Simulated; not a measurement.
# RbN: a trial structure relaxed, part 3 of 3

Aim: relax a trial structure of RbN and see where it ends.

DFT PBE, scalar-relativistic, plane waves, PAW. The steps go on from the part before.

### Step 6. Changed: mp_grid.grid [5, 5, 5]

input.yaml

```yaml
crystal:
  lattice:
    - [4.1558026219, 2.3993537625, 3.4970018574]
    - [-4.1558026219, 2.3993537625, 3.4970018574]
    - [0.0, -4.7987075249, 3.4970018574]
  atoms:
    - { symbol: Rb, position: [0.0, 0.0, 0.5] }
    - { symbol: Rb, position: [0.5, 0.0, 0.0] }
    - { symbol: Rb, position: [0.0, 0.5, 0.0] }
    - { symbol: "N", position: [0.5, 0.5, 0.0], spin: 2.03 }
    - { symbol: "N", position: [0.0, 0.5, 0.5], spin: 2.03 }
    - { symbol: "N", position: [0.5, 0.0, 0.5], spin: 2.03 }
basis:
  ecutwfc: 420
kpoints:
  mp_grid: { grid: [5, 5, 5] }
hamiltonian:
  xc: pbe
scf:
  occupations: { method: gaussian, width: 0.1 }
output:
  forces: true
  eigenvalues: true
  stress: true
magnetization:
  spin_polarized: true
```

On the command line:

```console
$ dft run input.yaml --threads 1 --pin off --max-ram 2560MiB --backend cpu --events-out ev --progress --plain --runs-dir out
```

The program printed:

```text
Warning: RAYON_NUM_THREADS=1 ignored (pool sized by the plan → 1); use --threads N
Engine: dft, x86_64-unknown-linux-gnu
Pseudopotentials: kind: paw
Pseudopotential: Rb, paw, valence charge 9, recommended cutoff 420 eV (normal), Rb.paw
Pseudopotential: N, paw, valence charge 5, recommended cutoff 420 eV (normal), N.paw
Functional definition: PBE
  parameter kappa = 0.804
  parameter beta = 0.06672455060314922
  exchange = pbe_x(kappa = kappa, mu = beta*pi^2/3)
  correlation = pbe_c(beta = beta)
Crystal: 6 atoms, lattice volume = 209.217 Å³
Basis set: ecut = 420 eV, 4037 PW (Γ), exchange–correlation on 80×80×80 points (8 copies of the dense FFT grid, shifted against one another)
Bands: 31, of which v1, the nominal top of the filled ones, is band 21 counted from 1 (20 counted from 0)
Symmetry: 12 space group operations
Space group: R-3m (ITA 166), of the structure as read, at distance tolerance 5.9e-5 Å
Magnetic group: BNS 166.97 (UNI 1327), of the structure as read, at distance tolerance 5.9e-5 Å
k-points: 19 of 125
Non-local potential: Rb, projectors of the file, l = 0: 3, l = 1: 2, l = 2: 2
Non-local potential: N, projectors of the file, l = 0: 2, l = 1: 2, l = 2: 1
PAW form: soft (Blöchl's): semilocal exchange-correlation on the pseudo side does not see the compensation charge
PAW one-centre angular grid: Rb, 110 points (default); XC on 64 Gauss nodes
PAW one-centre angular grid: N, 110 points (default); XC on 64 Gauss nodes
Initial density: superposition of atomic densities (chi_scale 0.1, normalization cell, long waves kept (reshape's long-wave potential 0.06 eV rms))
Starting moments: Σ|m| = 6.09 μB on 3 of 6 sites
Initial wavefunctions: pseudopotential atomic-orbital guess
Functional: x = pbe(κ = 0.804, μ = 0.2195149727645171), c = pbe(β = 0.06672455060314922)
SCF iter   1: F=—  HF=-10944.964285 eV  |F-HF|=—  |Δ(HF+E_count)|=         —  Δρ=2.17e-2 (↑1.95e-2 ↓2.17e-2)  dr2=5.09e0  dr2_m=4.86e-2  M=6.467 μB ∫|m|=6.739 μB  β_m=1.00  ethr=3.10e-3  ⟨swp⟩=10.9  Hψ=6670  notcnv=0
preconditioner: auto → Kerker (q_TF=auto, 2.088 Å⁻¹)  [metal: Δε(μ)=0.031 eV  Ē_g=11.536 eV  σ=0.100 eV  W_gap=0.17  n_scr=26 (ndim 8)  ℏωp=15.4 eV  f_vac=0.020  D(μ)=5.32/eV (n_scr^D=32)]
spin=Collinear: Kerker preconditioning applied to the charge; magnetization (m = ρ↑ − ρ↓) channel mixes plain (no charge-response kernel on spin).
SCF iter   2: F=—  HF=-10944.211592 eV  |F-HF|=—  |Δ(HF+E_count)|=   7.53e-1  Δρ=1.17e-2 (↑9.59e-3 ↓1.17e-2)  dr2=1.56e0  dr2_m=1.49e-2  M=6.098 μB ∫|m|=6.579 μB  β_m=0.30  ethr=3.10e-3  ⟨swp⟩=2.7  Hψ=2048  notcnv=0  defer=121
spin-set hold released at iteration 2 (site moments show no strong build): the magnetisation degrees of freedom join the quasi-Newton model from the next iteration; the mixer history was kept
SCF iter   3: F=—  HF=-10943.900927 eV  |F-HF|=—  |Δ(HF+E_count)|=   3.11e-1  Δρ=7.85e-3 (↑5.02e-3 ↓7.85e-3)  dr2=5.54e-1  dr2_m=2.19e-2  M=6.006 μB ∫|m|=6.424 μB  β_m=0.24  ethr=3.10e-3  ⟨swp⟩=2.7  Hψ=1606  notcnv=0  defer=121
SCF iter   4: F=—  HF=-10943.764734 eV  |F-HF|=—  |Δ(HF+E_count)|=   1.36e-1  Δρ=5.45e-3 (↑5.45e-3 ↓4.83e-3)  dr2=1.77e-1  dr2_m=3.24e-2  M=6.001 μB ∫|m|=6.311 μB  β_m=0.65  ethr=1.32e-3  ⟨swp⟩=3.4  Hψ=2067  notcnv=0  defer=127
SCF iter   5: F=—  HF=-10943.798391 eV  |F-HF|=—  |Δ(HF+E_count)|=   3.37e-2  Δρ=2.96e-3 (↑1.77e-3 ↓2.96e-3)  dr2=3.77e-2  dr2_m=8.02e-3  M=6.000 μB ∫|m|=6.353 μB  β_m=0.78  ethr=4.22e-4  ⟨swp⟩=2.4  Hψ=1804  notcnv=0  defer=129
SCF iter   6: F=—  HF=-10943.822030 eV  |F-HF|=—  |Δ(HF+E_count)|=   2.36e-2  Δρ=1.62e-3 (↑6.28e-4 ↓1.62e-3)  dr2=1.18e-2  dr2_m=1.47e-3  M=6.011 μB ∫|m|=6.309 μB  β_m=0.89  ethr=8.97e-5  ⟨swp⟩=2.5  Hψ=2023  notcnv=0  defer=129
SCF iter   7: F=—  HF=-10943.834107 eV  |F-HF|=—  |Δ(HF+E_count)|=   1.21e-2  Δρ=6.59e-4 (↑2.90e-4 ↓6.59e-4)  dr2=2.78e-3  dr2_m=2.22e-4  M=6.000 μB ∫|m|=6.243 μB  β_m=0.95  ethr=2.82e-5  ⟨swp⟩=2.9  Hψ=2140  notcnv=0  defer=129
SCF iter   8: F=—  HF=-10943.835953 eV  |F-HF|=—  |Δ(HF+E_count)|=   1.85e-3  Δρ=2.89e-4 (↑1.62e-4 ↓2.89e-4)  dr2=2.71e-4  dr2_m=3.15e-5  M=6.001 μB ∫|m|=6.235 μB  β_m=0.97  ethr=6.63e-6  ⟨swp⟩=2.0  Hψ=1962  notcnv=0  defer=129
SCF iter   9: F=—  HF=-10943.836809 eV  |F-HF|=—  |Δ(HF+E_count)|=   8.56e-4  Δρ=1.70e-4 (↑5.46e-5 ↓1.70e-4)  dr2=1.32e-4  dr2_m=1.56e-5  M=6.002 μB ∫|m|=6.242 μB  β_m=0.99  ethr=6.46e-7  ⟨swp⟩=2.2  Hψ=1805  notcnv=0  defer=129
SCF iter  10: F=—  HF=-10943.836964 eV  |F-HF|=—  |Δ(HF+E_count)|=   1.55e-4  Δρ=1.68e-4 (↑4.26e-5 ↓1.68e-4)  dr2=8.91e-5  dr2_m=1.34e-5  M=6.002 μB ∫|m|=6.242 μB  β_m=0.99  ethr=3.13e-7  ⟨swp⟩=2.0  Hψ=1698  notcnv=0  defer=129
SCF iter  11: F=—  HF=-10943.836779 eV  |F-HF|=—  |Δ(HF+E_count)|=   1.85e-4  Δρ=1.82e-4 (↑3.43e-5 ↓1.82e-4)  dr2=6.93e-5  dr2_m=1.53e-5  M=6.001 μB ∫|m|=6.244 μB  β_m=1.00  ethr=2.12e-7  ⟨swp⟩=2.1  Hψ=1893  notcnv=0  defer=129
SCF iter  12: F=—  HF=-10943.836845 eV  |F-HF|=—  |Δ(HF+E_count)|=   6.66e-5  Δρ=1.37e-4 (↑2.35e-5 ↓1.37e-4)  dr2=3.64e-5  dr2_m=9.73e-6  M=6.001 μB ∫|m|=6.244 μB  β_m=0.47  ethr=1.65e-7  ⟨swp⟩=2.1  Hψ=1775  notcnv=0  defer=126
SCF iter  13: F=—  HF=-10943.836880 eV  |F-HF|=—  |Δ(HF+E_count)|=   3.47e-5  Δρ=1.27e-4 (↑1.84e-5 ↓1.27e-4)  dr2=2.72e-5  dr2_m=8.59e-6  M=6.001 μB ∫|m|=6.244 μB  β_m=0.24  ethr=8.67e-8  ⟨swp⟩=2.1  Hψ=1769  notcnv=0  defer=126
SCF iter  14: F=—  HF=-10943.836924 eV  |F-HF|=—  |Δ(HF+E_count)|=   4.39e-5  Δρ=1.03e-4 (↑1.68e-5 ↓1.03e-4)  dr2=1.66e-5  dr2_m=5.78e-6  M=6.001 μB ∫|m|=6.243 μB  β_m=0.51  ethr=6.47e-8  ⟨swp⟩=2.0  Hψ=1783  notcnv=0  defer=126
SCF iter  15: F=—  HF=-10943.837007 eV  |F-HF|=—  |Δ(HF+E_count)|=   8.31e-5  Δρ=7.84e-5 (↑1.62e-5 ↓7.84e-5)  dr2=1.08e-5  dr2_m=3.33e-6  M=6.001 μB ∫|m|=6.244 μB  β_m=0.37  ethr=3.96e-8  ⟨swp⟩=3.0  Hψ=2366  notcnv=0  defer=126
SCF iter  16: F=—  HF=-10943.837067 eV  |F-HF|=—  |Δ(HF+E_count)|=   6.00e-5  Δρ=4.84e-5 (↑1.49e-5 ↓4.84e-5)  dr2=4.07e-6  dr2_m=1.44e-6  M=6.001 μB ∫|m|=6.244 μB  β_m=1.00  ethr=2.57e-8  ⟨swp⟩=3.0  Hψ=2370  notcnv=0  defer=126
SCF iter  17: F=—  HF=-10943.837099 eV  |F-HF|=—  |Δ(HF+E_count)|=   3.22e-5  Δρ=2.68e-5 (↑4.16e-6 ↓2.68e-5)  dr2=3.25e-6  dr2_m=3.03e-7  M=6.001 μB ∫|m|=6.243 μB  β_m=1.00  ethr=9.69e-9  ⟨swp⟩=3.6  Hψ=2810  notcnv=0  defer=126
SCF iter  18: F=—  HF=-10943.837101 eV  |F-HF|=—  |Δ(HF+E_count)|=   1.93e-6  Δρ=1.76e-5 (↑5.20e-6 ↓1.76e-5)  dr2=9.16e-7  dr2_m=1.04e-7  M=6.001 μB ∫|m|=6.242 μB  β_m=0.84  ethr=7.74e-9  ⟨swp⟩=3.0  Hψ=2388  notcnv=0  defer=126
SCF iter  19: F=—  HF=-10943.837102 eV  |F-HF|=—  |Δ(HF+E_count)|=   8.68e-7  Δρ=6.02e-6 (↑1.02e-6 ↓6.02e-6)  dr2=6.06e-8  dr2_m=1.85e-8  M=6.001 μB ∫|m|=6.242 μB  β_m=0.92  ethr=2.38e-10  ⟨swp⟩=11.5  Hψ=7401  notcnv=0
SCF iter  20: F=-10943.837102 eV  HF=-10943.837102 eV  |F-HF|=3.38e-9  |Δ(HF+E_count)|=   1.61e-7  Δρ=8.80e-7 (↑4.10e-7 ↓8.80e-7)  dr2=3.17e-9  dr2_m=3.68e-10  M=6.001 μB ∫|m|=6.242 μB  ethr=1.44e-10  ⟨swp⟩=6.8  Hψ=5341  notcnv=0
SCF 1 converged in 20 iterations: F = -10943.837102 eV  dr2 = 3.17e-9
SCF converged after 20 iterations
Magnetization: 6.0010 μB (24.0005 up, 17.9995 down)
Absolute magnetization: 6.2400 μB (∫|ρ↑−ρ↓|, with the PAW one-centre terms)
Spin contamination: 0.1087 ħ² per cell (⟨S²⟩ above its minimum at these occupations)
Per-site moments (μB) at R_I (Å): [(0.01911775528958016, 1.2246564364444061), (0.019117755289579354, 1.2246564364444061), (0.01911775528958012, 1.2246564364444061), (1.847083995328753, 1.2246564364444061), (1.8470839953287506, 1.2246564364444061), (1.8470839953287508, 1.2246564364444061)]
Free energy (F): -10943.837102 eV
Harris-Foulkes:  -10943.837102 eV  (|F-HF|=3.38e-9)
Internal energy: -10943.804292 eV  (E = F + TS)
E sigma→0 (E₀):  -10943.820697 eV
Entropy (-TS):   -0.032811 eV (-5.468 meV/atom)
Fermi energy:    2.786075 eV
--- Per-component energies (eV) ---
  E_band       = -343.450639
  E_kinetic    = 945.949066
  E_local      = -2613.456598  (includes V_loc(G=0)·N_el)
  E_nonlocal   = 662.509580
  E_hartree    = 728.537810
  E_xc         = -565.067463
  E_vxc        = -629.891735  (∫ρ·V_xc dr)
  E_paw        = -8233.244027  (= ΣΔE_a)
  E_vpaw       = -165.635693  (= ΣTr[D̂ρ^β])
  E_aug_tail   = 0.000250  (compensation charges beyond the density's cutoff)
  E_ewald      = -1869.032908
  E_smearing   = -0.032811  (= −TS)
  E_closure    = -0.000000  (closes the sum)
  Σ components = -10943.837102   (vs F -10943.837102, Δ=0.00e0)
--- Forces (eV/Å), atoms counted from 1 ---
  atom   1  Rb    -0.00000000     0.00000000     0.00000000
  atom   2  Rb    -0.00000000    -0.00000000     0.00000000
  atom   3  Rb     0.00000000    -0.00000000     0.00000000
  atom   4  N     -0.00000000     0.00000000     0.00000000
  atom   5  N      0.00000000     0.00000000     0.00000000
  atom   6  N      0.00000000     0.00000000     0.00000000
  max |Σ_I F_I| component: 1.13e-29 eV/Å
--- Stress (GPa, compression-positive) ---
        0.032752       0.000000       0.000000
       -0.000000       0.032752      -0.000000
       -0.000000      -0.000000       0.000432
  P = ⅓ Tr σ = 0.0220 GPa (0.220 kbar)
--- Band table (eV; the first three rows and the last of 38) ---
  k-point 0 ↑: bands = ["-24.5518", "-24.5016", "-24.5016", "-10.6152", "-10.5363", "-10.5363", "-9.0237", "-8.9618", "-8.9618", "-8.5525", "-8.5525", "-8.5256", "-8.5144", "-8.5144", "-8.5121", "0.5117", "0.5693", "0.5693", "1.0153", "1.0479", "1.0479", "1.2374", "1.2374", "1.2901", "2.8936", "6.4619", "6.5621", "6.5621", "6.7326", "8.8744", "8.9039"]
  k-point 1 ↑: bands = ["-24.5475", "-24.5057", "-24.5014", "-10.6631", "-10.5980", "-10.5541", "-8.9998", "-8.9467", "-8.9339", "-8.5565", "-8.5493", "-8.5230", "-8.5174", "-8.4442", "-8.4334", "0.5051", "0.5542", "0.5594", "0.8622", "0.9237", "1.0243", "1.1612", "1.1913", "1.2522", "3.1539", "6.5981", "6.7090", "6.7537", "6.8194", "7.9581", "8.5550"]
  k-point 2 ↑: bands = ["-24.5374", "-24.5155", "-24.5011", "-10.7495", "-10.6878", "-10.5616", "-8.9666", "-8.9194", "-8.9073", "-8.5762", "-8.5726", "-8.5323", "-8.5179", "-8.3150", "-8.2671", "0.4749", "0.5222", "0.5384", "0.5904", "0.6751", "1.0045", "1.1152", "1.1458", "1.2299", "3.6593", "6.3187", "6.7939", "7.1665", "7.2054", "8.0043", "8.0286"]
  k-point 18 ↓: bands = ["-24.5041", "-24.5007", "-24.4974", "-9.2188", "-9.2039", "-9.1882", "-9.1826", "-8.7627", "-8.7590", "-8.3780", "-8.3753", "-8.3700", "-7.0450", "-7.0372", "-7.0305", "2.1028", "2.1491", "2.2070", "2.5957", "2.6625", "2.7386", "2.7557", "4.0983", "4.1078", "5.1578", "6.2120", "6.3683", "6.3957", "8.9671", "9.0192", "9.0391"]
```

Wall time 35 s (1 thread of Intel Xeon at 2.70GHz, shared host); peak memory 0.53 GiB.

```
    run     ending  energy change  pressure (GPa)  gap (eV)  abs. moment (μB)  force (eV/Å)  cycles     time
 step 5  converged              0             0.0      0.00              6.24          0.00       -  4.5 min
variant  converged  +0.4 meV/atom             0.0      0.00              6.24          0.00      20     35 s
```

Changing the k-point mesh leaves the energy as it was (+0.4 meV/atom).

### Step 7. Summary of results

The summary covers parts 1 to 3. Changes of volume or cell count from the first structure of part 1.

| quantity | value |
| --- | --- |
| symmetry at the end (tolerance 0.05 Å) | space group R-3m (No. 166) |
| conventional cell | a = 8.312 Å, b = 8.312 Å, c = 10.491 Å, α = 90.00°, β = 90.00°, γ = 120.00° |
| volume | 34.87 Å³/atom |
| energy over the elements (uncorrected; H, N, O, F and Cl as molecules) | +1.71 eV/atom |
| gap on the mesh | none (metal) |
| total moment | 6.00 μB/cell |

**Reading.** The space group R-3m (No. 166) is kept, and the volume per atom grows by 22.9 % from the first guess. With a positive formation energy it can't be a ground state. No finished test with a distortion of lower symmetry is shown, so the end may be a saddle point. Other magnetic orders were not searched.
